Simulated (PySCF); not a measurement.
# C3H5FOSi: core binding energies at several levels of theory, part 3 of 4

PySCF 2.14.0. Atoms count from 0. Earlier steps stand in the parts before.

## 6. Core holes by ΔSCF: HF, X2C

Job settings and geometry (Å):

```
{"job": {"kind": "xps", "xc": "HF"}, "charge": 0, "multiplicity": 1}
O     -2.616897     1.291045    -0.356755
Si    -2.001607    -0.251545    -0.325436
C     -0.178507    -0.223317    -0.099763
C      1.030065    -0.186173     0.053014
C      2.476071    -0.126378     0.219268
F      2.921516    -1.003514     1.170270
H     -2.428182     1.850168     0.402389
H     -2.336477    -0.848773    -1.641782
H     -2.567787    -1.063050     0.791550
H      2.969755    -0.360240    -0.740210
H      2.770236     0.897314     0.511584
```

With the program's defaults for keys left out, this is: delta-SCF UKS HF, pcX-2 on the ionised atom, pcseg-1 elsewhere, spin-free X2C.

What it wrote:

```text
ground state, core basis on atom 0 (O), 144 functions
  cycle   1  E = -580.26912298  |g| = 7.58e-01
  cycle   2  E = -580.37332667  |g| = 4.53e-01
  cycle   3  E = -580.40954469  |g| = 7.68e-02
  cycle   4  E = -580.41127806  |g| = 2.76e-02
  cycle   5  E = -580.41148141  |g| = 8.62e-03
  cycle   6  E = -580.41150183  |g| = 2.13e-03
  cycle   7  E = -580.41150357  |g| = 6.09e-04
  cycle   8  E = -580.41150380  |g| = 2.59e-04
  E(ground) = -580.41150380 Eh
hole in O 1s of atom 0
  cycle   1  E = -559.83094845  |g| = 2.20e+00
  cycle   2  E = -560.36721815  |g| = 1.13e+00
  cycle   3  E = -560.63127210  |g| = 9.62e-02
  cycle   4  E = -560.63396248  |g| = 2.18e-02
  cycle   5  E = -560.63429350  |g| = 1.39e-02
  cycle   6  E = -560.63444295  |g| = 5.76e-03
  cycle   7  E = -560.63448104  |g| = 1.63e-03
  cycle   8  E = -560.63448465  |g| = 6.69e-04
  cycle   9  E = -560.63448543  |g| = 3.34e-04
  E(ion) = -560.63448543 Eh   <S^2> = 0.7679   hole on atom = 1.000   binding energy = 538.160 eV
ground state, core basis on atom 1 (Si), 155 functions
  cycle   1  E = -580.45425580  |g| = 8.14e-02
  cycle   2  E = -580.45461865  |g| = 2.47e-02
  cycle   3  E = -580.45470377  |g| = 1.10e-02
  cycle   4  E = -580.45472660  |g| = 1.14e-03
  cycle   5  E = -580.45472702  |g| = 6.39e-04
  cycle   6  E = -580.45472715  |g| = 1.52e-04
  E(ground) = -580.45472715 Eh
hole in Si 1s of atom 1
  cycle   1  E = -511.47304085  |g| = 4.32e+00
  cycle   2  E = -512.39415357  |g| = 1.01e+00
  cycle   3  E = -512.49736295  |g| = 1.65e-01
  cycle   4  E = -512.50574071  |g| = 8.56e-02
  cycle   5  E = -512.50919597  |g| = 9.85e-03
  cycle   6  E = -512.50926579  |g| = 4.22e-03
  cycle   7  E = -512.50928669  |g| = 2.00e-03
  cycle   8  E = -512.50929365  |g| = 1.18e-03
  cycle   9  E = -512.50929731  |g| = 7.25e-04
  cycle  10  E = -512.50929938  |g| = 5.74e-04
  cycle  11  E = -512.50930092  |g| = 5.28e-04
  cycle  12  E = -512.50930265  |g| = 5.00e-04
  E(ion) = -512.50930265 Eh   <S^2> = 0.7543   hole on atom = 1.000   binding energy = 1848.889 eV
hole in Si 2p of atom 1
  cycle   1  E = -576.18872006  |g| = 1.21e+00
  cycle   2  E = -576.45381437  |g| = 4.26e-01
  cycle   3  E = -576.49383850  |g| = 1.01e-01
  cycle   4  E = -576.49818714  |g| = 3.49e-02
  cycle   5  E = -576.49883518  |g| = 7.36e-03
  cycle   6  E = -576.49889228  |g| = 3.89e-03
  cycle   7  E = -576.49891701  |g| = 2.06e-03
  cycle   8  E = -576.49892630  |g| = 1.34e-03
  cycle   9  E = -576.49893230  |g| = 1.07e-03
  cycle  10  E = -576.49893727  |g| = 9.94e-04
  cycle  11  E = -576.49894410  |g| = 9.32e-04
  cycle  12  E = -576.49896115  |g| = 7.86e-04
  cycle  13  E = -576.49898296  |g| = 5.52e-04
  cycle  14  E = -576.49899292  |g| = 3.28e-04
  E(ion) = -576.49899292 Eh   <S^2> = 0.7645   hole on atom = 1.002   binding energy = 107.641 eV
  2p3/2 = 107.433 eV   2p1/2 = 108.028 eV
ground state, core basis on atom 2 (C), 144 functions
  cycle   1  E = -580.38302147  |g| = 3.27e-02
  cycle   2  E = -580.38318156  |g| = 8.38e-03
  cycle   3  E = -580.38319384  |g| = 5.74e-03
  cycle   4  E = -580.38320169  |g| = 7.79e-04
  cycle   5  E = -580.38320196  |g| = 3.56e-04
  E(ground) = -580.38320196 Eh
hole in C 1s of atom 2
  cycle   1  E = -569.14646670  |g| = 1.49e+00
  cycle   2  E = -569.37161356  |g| = 9.82e-01
  cycle   3  E = -569.69364578  |g| = 2.23e-01
  cycle   4  E = -569.71469954  |g| = 5.55e-02
  cycle   5  E = -569.71697388  |g| = 2.63e-02
  cycle   6  E = -569.71867427  |g| = 2.40e-02
  cycle   7  E = -569.72090578  |g| = 2.18e-02
  cycle   8  E = -569.72612644  |g| = 1.59e-02
  cycle   9  E = -569.72772581  |g| = 5.06e-03
  cycle  10  E = -569.72768074  |g| = 4.51e-03
  cycle  11  E = -569.72776752  |g| = 8.11e-04
  cycle  12  E = -569.72776729  |g| = 7.23e-04
  cycle  13  E = -569.72776906  |g| = 2.47e-04
  E(ion) = -569.72776906 Eh   <S^2> = 1.1781   hole on atom = 1.000   binding energy = 289.949 eV
ground state, core basis on atom 3 (C), 144 functions
  cycle   1  E = -580.38341704  |g| = 2.97e-02
  cycle   2  E = -580.38351460  |g| = 1.27e-02
  cycle   3  E = -580.38354608  |g| = 6.12e-03
  cycle   4  E = -580.38355508  |g| = 3.44e-04
  E(ground) = -580.38355508 Eh
hole in C 1s of atom 3
  cycle   1  E = -569.11966288  |g| = 1.50e+00
  cycle   2  E = -569.33127450  |g| = 1.01e+00
  cycle   3  E = -569.66656451  |g| = 2.26e-01
  cycle   4  E = -569.68853377  |g| = 5.91e-02
  cycle   5  E = -569.69114935  |g| = 2.85e-02
  cycle   6  E = -569.69319373  |g| = 2.63e-02
  cycle   7  E = -569.69584972  |g| = 2.45e-02
  cycle   8  E = -569.70159282  |g| = 1.95e-02
  cycle   9  E = -569.70414658  |g| = 1.52e-02
  cycle  10  E = -569.70419811  |g| = 1.00e-02
  cycle  11  E = -569.70467967  |g| = 1.06e-03
  cycle  12  E = -569.70468307  |g| = 6.10e-04
  cycle  13  E = -569.70468372  |g| = 3.87e-04
  E(ion) = -569.70468372 Eh   <S^2> = 1.2540   hole on atom = 1.000   binding energy = 290.587 eV
ground state, core basis on atom 4 (C), 144 functions
  cycle   1  E = -580.38233428  |g| = 3.20e-02
  cycle   2  E = -580.38247333  |g| = 6.78e-03
  cycle   3  E = -580.38248429  |g| = 3.42e-03
  cycle   4  E = -580.38248692  |g| = 7.92e-04
  cycle   5  E = -580.38248716  |g| = 4.27e-04
  E(ground) = -580.38248716 Eh
hole in C 1s of atom 4
  cycle   1  E = -569.02309836  |g| = 1.48e+00
  cycle   2  E = -569.34251026  |g| = 8.04e-01
  cycle   3  E = -569.54698277  |g| = 1.78e-01
  cycle   4  E = -569.55912973  |g| = 6.25e-02
  cycle   5  E = -569.56110421  |g| = 2.05e-02
  cycle   6  E = -569.56164478  |g| = 1.43e-02
  cycle   7  E = -569.56208189  |g| = 8.93e-03
  cycle   8  E = -569.56234825  |g| = 4.96e-03
  cycle   9  E = -569.56244006  |g| = 3.83e-03
  cycle  10  E = -569.56250673  |g| = 3.41e-03
  cycle  11  E = -569.56259967  |g| = 3.09e-03
  cycle  12  E = -569.56267672  |g| = 2.90e-03
  cycle  13  E = -569.56279389  |g| = 2.57e-03
  cycle  14  E = -569.56301069  |g| = 1.52e-03
  cycle  15  E = -569.56306560  |g| = 6.32e-04
  cycle  16  E = -569.56306509  |g| = 4.90e-04
  E(ion) = -569.56306509 Eh   <S^2> = 0.8806   hole on atom = 1.000   binding energy = 294.411 eV
ground state, core basis on atom 5 (F), 144 functions
  cycle   1  E = -580.43229974  |g| = 3.88e-02
  cycle   2  E = -580.43238688  |g| = 8.70e-03
  cycle   3  E = -580.43239591  |g| = 4.93e-03
  cycle   4  E = -580.43239959  |g| = 7.02e-04
  cycle   5  E = -580.43239978  |g| = 4.21e-04
  E(ground) = -580.43239978 Eh
hole in F 1s of atom 5
  cycle   1  E = -554.10948065  |g| = 2.56e+00
  cycle   2  E = -554.77324921  |g| = 1.17e+00
  cycle   3  E = -555.00140053  |g| = 8.68e-02
  cycle   4  E = -555.00363269  |g| = 2.80e-02
  cycle   5  E = -555.00399748  |g| = 1.47e-02
  cycle   6  E = -555.00416436  |g| = 4.64e-03
  cycle   7  E = -555.00419264  |g| = 1.83e-03
  cycle   8  E = -555.00420060  |g| = 1.17e-03
  cycle   9  E = -555.00420638  |g| = 9.23e-04
  cycle  10  E = -555.00421086  |g| = 8.06e-04
  cycle  11  E = -555.00421602  |g| = 7.08e-04
  cycle  12  E = -555.00422249  |g| = 6.01e-04
  cycle  13  E = -555.00422778  |g| = 5.07e-04
  cycle  14  E = -555.00423210  |g| = 4.21e-04
  E(ion) = -555.00423210 Eh   <S^2> = 0.7652   hole on atom = 1.000   binding energy = 691.936 eV
```

Wall time 36 s (1 thread of Arm Neoverse V1, shared host); peak memory 0.54 GiB.

The holes in one table. −ε is the ground-state orbital energy:

| hole | stands for | environment | ΔSCF (eV; 2p as the shell's mean) | −ε (eV) | ⟨S²⟩ |
| --- | --- | --- | --- | --- | --- |
| O1s on O0 | O0 | oxygen bonded to Si, H | 538.16 | 560.0 | 0.768 |
| Si1s on Si1 | Si1 | silicon bonded to C, O, 2 H | 1848.89 | 1877.1 | 0.754 |
| Si2p on Si1 | Si1 | silicon bonded to C, O, 2 H | 107.63 | 116.1 | 0.764 |
| C1s on C2 | C2 | alkyne carbon | 289.95 (doubtful) | 305.8 | 1.178 |
| C1s on C3 | C3 | alkyne carbon | 290.59 (doubtful) | 306.5 | 1.254 |
| C1s on C4 | C4 | propargylic sp3 CH2 bonded to F | 294.41 (doubtful) | 309.1 | 0.881 |
| F1s on F5 | F5 | fluorine on an sp3 carbon | 691.94 | 716.3 | 0.765 |

Doubtful: the ion did not converge, its hole moved, or its ⟨S²⟩ is well above 0.75.

With the spin-orbit splitting: Si1 2p3/2 107.43, 2p1/2 108.03 eV. The table gives each 2p level as the mean over the whole 2p shell (two parts 2p3/2, one part 2p1/2), which differs a little from the single hole in the log.

## 7. X-ray photoelectron lines: SCAN, X2C

The job, as its differences from that of step 6:

```diff
@@ -1,2 +1,2 @@
-{"job": {"kind": "xps", "xc": "HF"}, "charge": 0, "multiplicity": 1}
+{"job": {"kind": "xps", "basis": "pcX-1"}, "charge": 0, "multiplicity": 1}
 O     -2.616897     1.291045    -0.356755
```

Level: delta-SCF UKS SCAN, pcX-1 on the ionised atom, pcseg-1 elsewhere, spin-free X2C.

What it wrote:

```text
ground state, core basis on atom 0 (O), 123 functions
  cycle   1  E = -582.24696852  |g| = 9.26e-01
  cycle   2  E = -581.82231682  |g| = 1.73e+00
  cycle   3  E = -582.38463311  |g| = 2.48e-01
  cycle   4  E = -582.39590728  |g| = 1.49e-01
  cycle   5  E = -582.40006241  |g| = 8.21e-02
  cycle   6  E = -582.40179893  |g| = 1.30e-02
  cycle   7  E = -582.40183338  |g| = 4.81e-03
  cycle   8  E = -582.40183492  |g| = 2.04e-03
  cycle   9  E = -582.40183607  |g| = 4.84e-04
  E(ground) = -582.43487461 Eh
hole in O 1s of atom 0
  cycle   1  E = -561.79747211  |g| = 2.21e+00
  cycle   2  E = -559.47867693  |g| = 2.60e+00
  cycle   3  E = -562.11505565  |g| = 9.69e-01
  cycle   4  E = -562.33611927  |g| = 7.16e-01
  cycle   5  E = -562.52780791  |g| = 3.59e-01
  cycle   6  E = -562.58937457  |g| = 1.40e-01
  cycle   7  E = -562.59744839  |g| = 3.62e-02
  cycle   8  E = -562.59808679  |g| = 7.09e-03
  cycle   9  E = -562.59811632  |g| = 2.63e-03
  cycle  10  E = -562.59811905  |g| = 1.14e-03
  cycle  11  E = -562.59812040  |g| = 2.73e-04
  E(ion) = -562.63354971 Eh   <S^2> = 0.7611   hole on atom = 1.000   binding energy = 538.821 eV
ground state, core basis on atom 1 (Si), 135 functions
  cycle   1  E = -582.49808719  |g| = 1.82e-01
  cycle   2  E = -582.49805540  |g| = 4.27e-02
  cycle   3  E = -582.49754628  |g| = 5.65e-02
  cycle   4  E = -582.49811915  |g| = 2.36e-02
  cycle   5  E = -582.49824895  |g| = 8.24e-03
  cycle   6  E = -582.49826049  |g| = 3.59e-04
  E(ground) = -582.49304411 Eh
hole in Si 1s of atom 1
  cycle   1  E = -513.53601175  |g| = 4.35e+00
  cycle   2  E = -513.05652547  |g| = 2.31e+00
  cycle   3  E = -513.34523818  |g| = 1.40e+00
  cycle   4  E = -514.28231031  |g| = 7.51e-01
  cycle   5  E = -514.54326300  |g| = 2.69e-01
  cycle   6  E = -514.57714449  |g| = 8.76e-02
  cycle   7  E = -514.58009590  |g| = 3.01e-02
  cycle   8  E = -514.58040717  |g| = 9.23e-03
  cycle   9  E = -514.58045259  |g| = 2.60e-03
  cycle  10  E = -514.58045578  |g| = 1.21e-03
  cycle  11  E = -514.58045693  |g| = 5.45e-04
  cycle  12  E = -514.58045553  |g| = 2.28e-04
  E(ion) = -514.58397291 Eh   <S^2> = 0.7521   hole on atom = 1.000   binding energy = 1847.900 eV
hole in Si 2p of atom 1
  cycle   1  E = -578.19471168  |g| = 1.23e+00
  cycle   2  E = -577.77263638  |g| = 1.26e+00
  cycle   3  E = -578.18548526  |g| = 7.43e-01
  cycle   4  E = -578.47457221  |g| = 2.59e-01
  cycle   5  E = -578.50409893  |g| = 8.50e-02
  cycle   6  E = -578.50735953  |g| = 3.02e-02
  cycle   7  E = -578.50785246  |g| = 7.72e-03
  cycle   8  E = -578.50787116  |g| = 3.89e-03
  cycle   9  E = -578.50787652  |g| = 1.29e-03
  cycle  10  E = -578.50787805  |g| = 4.34e-04
  E(ion) = -578.51342518 Eh   <S^2> = 0.7511   hole on atom = 1.003   binding energy = 108.291 eV
  2p3/2 = 108.046 eV   2p1/2 = 108.668 eV
ground state, core basis on atom 2 (C), 123 functions
  cycle   1  E = -582.40080730  |g| = 4.64e-02
  cycle   2  E = -582.40025750  |g| = 6.58e-02
  cycle   3  E = -582.40104692  |g| = 3.14e-02
  cycle   4  E = -582.40131553  |g| = 6.20e-03
  cycle   5  E = -582.40132561  |g| = 2.35e-03
  cycle   6  E = -582.40132731  |g| = 6.37e-04
  cycle   7  E = -582.40132622  |g| = 1.13e-04
  E(ground) = -582.43770690 Eh
hole in C 1s of atom 2
  cycle   1  E = -571.15496383  |g| = 1.51e+00
  cycle   2  E = -569.73800024  |g| = 2.13e+00
  cycle   3  E = -571.49509142  |g| = 7.14e-01
  cycle   4  E = -571.66538495  |g| = 3.73e-01
  cycle   5  E = -571.72008084  |g| = 1.45e-01
  cycle   6  E = -571.73069561  |g| = 6.19e-02
  cycle   7  E = -571.73231528  |g| = 1.62e-02
  cycle   8  E = -571.73261009  |g| = 9.68e-03
  cycle   9  E = -571.73282863  |g| = 7.19e-03
  cycle  10  E = -571.73292239  |g| = 5.43e-03
  cycle  11  E = -571.73296318  |g| = 1.89e-03
  cycle  12  E = -571.73296987  |g| = 6.10e-04
  cycle  13  E = -571.73296976  |g| = 1.92e-04
  E(ion) = -571.76828782 Eh   <S^2> = 0.8396   hole on atom = 1.000   binding energy = 290.330 eV
ground state, core basis on atom 3 (C), 123 functions
  cycle   1  E = -582.40081943  |g| = 6.67e-02
  cycle   2  E = -582.39222021  |g| = 1.91e-01
  cycle   3  E = -582.40184726  |g| = 1.01e-02
  cycle   4  E = -582.40187400  |g| = 4.34e-03
  cycle   5  E = -582.40187645  |g| = 1.65e-03
  cycle   6  E = -582.40187880  |g| = 3.53e-04
  E(ground) = -582.43871134 Eh
hole in C 1s of atom 3
  cycle   1  E = -571.13584958  |g| = 1.51e+00
  cycle   2  E = -567.53159334  |g| = 2.83e+00
  cycle   3  E = -571.29539470  |g| = 9.40e-01
  cycle   4  E = -571.49038898  |g| = 7.01e-01
  cycle   5  E = -571.65068783  |g| = 3.53e-01
  cycle   6  E = -571.70760914  |g| = 8.04e-02
  cycle   7  E = -571.71182223  |g| = 2.08e-02
  cycle   8  E = -571.71231486  |g| = 1.06e-02
  cycle   9  E = -571.71251956  |g| = 7.68e-03
  cycle  10  E = -571.71266293  |g| = 6.16e-03
  cycle  11  E = -571.71274050  |g| = 2.61e-03
  cycle  12  E = -571.71274958  |g| = 1.21e-03
  cycle  13  E = -571.71275127  |g| = 4.88e-04
  E(ion) = -571.74827141 Eh   <S^2> = 0.8520   hole on atom = 1.000   binding energy = 290.902 eV
ground state, core basis on atom 4 (C), 123 functions
  cycle   1  E = -582.40005602  |g| = 4.48e-02
  cycle   2  E = -582.39836578  |g| = 9.08e-02
  cycle   3  E = -582.40032406  |g| = 2.64e-02
  cycle   4  E = -582.40050480  |g| = 5.01e-03
  cycle   5  E = -582.40050799  |g| = 2.45e-03
  cycle   6  E = -582.40050944  |g| = 2.59e-04
  E(ground) = -582.43588371 Eh
hole in C 1s of atom 4
  cycle   1  E = -571.04412847  |g| = 1.50e+00
  cycle   2  E = -566.87400705  |g| = 2.95e+00
  cycle   3  E = -570.93230495  |g| = 1.13e+00
  cycle   4  E = -571.46163296  |g| = 5.27e-01
  cycle   5  E = -571.53118184  |g| = 3.50e-01
  cycle   6  E = -571.57964459  |g| = 1.40e-01
  cycle   7  E = -571.58948260  |g| = 1.28e-02
  cycle   8  E = -571.58958274  |g| = 6.12e-03
  cycle   9  E = -571.58961936  |g| = 3.65e-03
  cycle  10  E = -571.58963244  |g| = 2.28e-03
  cycle  11  E = -571.58964163  |g| = 1.87e-03
  cycle  12  E = -571.58964761  |g| = 9.43e-04
  cycle  13  E = -571.58964960  |g| = 5.63e-04
  cycle  14  E = -571.58965237  |g| = 2.74e-04
  E(ion) = -571.62549534 Eh   <S^2> = 0.7736   hole on atom = 1.000   binding energy = 294.166 eV
ground state, core basis on atom 5 (F), 123 functions
  cycle   1  E = -582.39643369  |g| = 4.23e-02
  cycle   2  E = -582.39627144  |g| = 4.00e-02
  cycle   3  E = -582.39654872  |g| = 2.22e-02
  cycle   4  E = -582.39662406  |g| = 1.33e-02
  cycle   5  E = -582.39667137  |g| = 2.66e-03
  cycle   6  E = -582.39667214  |g| = 2.87e-04
  E(ground) = -582.43421853 Eh
hole in F 1s of atom 5
  cycle   1  E = -556.05690406  |g| = 2.57e+00
  cycle   2  E = -554.06079115  |g| = 2.59e+00
  cycle   3  E = -555.57156648  |g| = 1.50e+00
  cycle   4  E = -556.75801121  |g| = 6.06e-01
  cycle   5  E = -556.80199691  |g| = 4.89e-01
  cycle   6  E = -556.91696220  |g| = 1.72e-01
  cycle   7  E = -556.93042732  |g| = 4.62e-02
  cycle   8  E = -556.93148606  |g| = 5.04e-03
  cycle   9  E = -556.93149768  |g| = 2.18e-03
  cycle  10  E = -556.93149959  |g| = 1.17e-03
  cycle  11  E = -556.93150324  |g| = 5.38e-04
  cycle  12  E = -556.93150337  |g| = 3.70e-04
  E(ion) = -556.97459471 Eh   <S^2> = 0.7579   hole on atom = 1.000   binding energy = 692.792 eV
```

It took 31 s on 1 thread of Arm Neoverse V1, shared host; peak memory 0.53 GiB.

Binding energies by hole, beside the orbital energy of the ground state; the difference holds orbital relaxation and, for a density functional, its self-interaction error:

| hole | stands for | environment | ΔSCF (eV; 2p as the shell's mean) | −ε (eV) | ⟨S²⟩ |
| --- | --- | --- | --- | --- | --- |
| O1s on O0 | O0 | oxygen bonded to Si, H | 538.82 | 516.6 | 0.761 |
| Si1s on Si1 | Si1 | silicon bonded to C, O, 2 H | 1847.90 | 1794.4 | 0.752 |
| Si2p on Si1 | Si1 | silicon bonded to C, O, 2 H | 108.25 | 97.1 | 0.751 |
| C1s on C2 | C2 | alkyne carbon | 290.33 | 273.6 | 0.840 |
| C1s on C3 | C3 | alkyne carbon | 290.90 (doubtful) | 274.2 | 0.852 |
| C1s on C4 | C4 | propargylic sp3 CH2 bonded to F | 294.17 | 276.7 | 0.774 |
| F1s on F5 | F5 | fluorine on an sp3 carbon | 692.79 | 666.2 | 0.758 |

Doubtful: the ion did not converge, its hole moved, or its ⟨S²⟩ is well above 0.75. Rows just under that mark are hardly safer.

With the spin-orbit splitting: Si1 2p3/2 108.05, 2p1/2 108.67 eV. The table gives each 2p level as the mean over the whole 2p shell (two parts 2p3/2, one part 2p1/2), which differs a little from the single hole in the log.

(Part 3 of 4 ends here.)
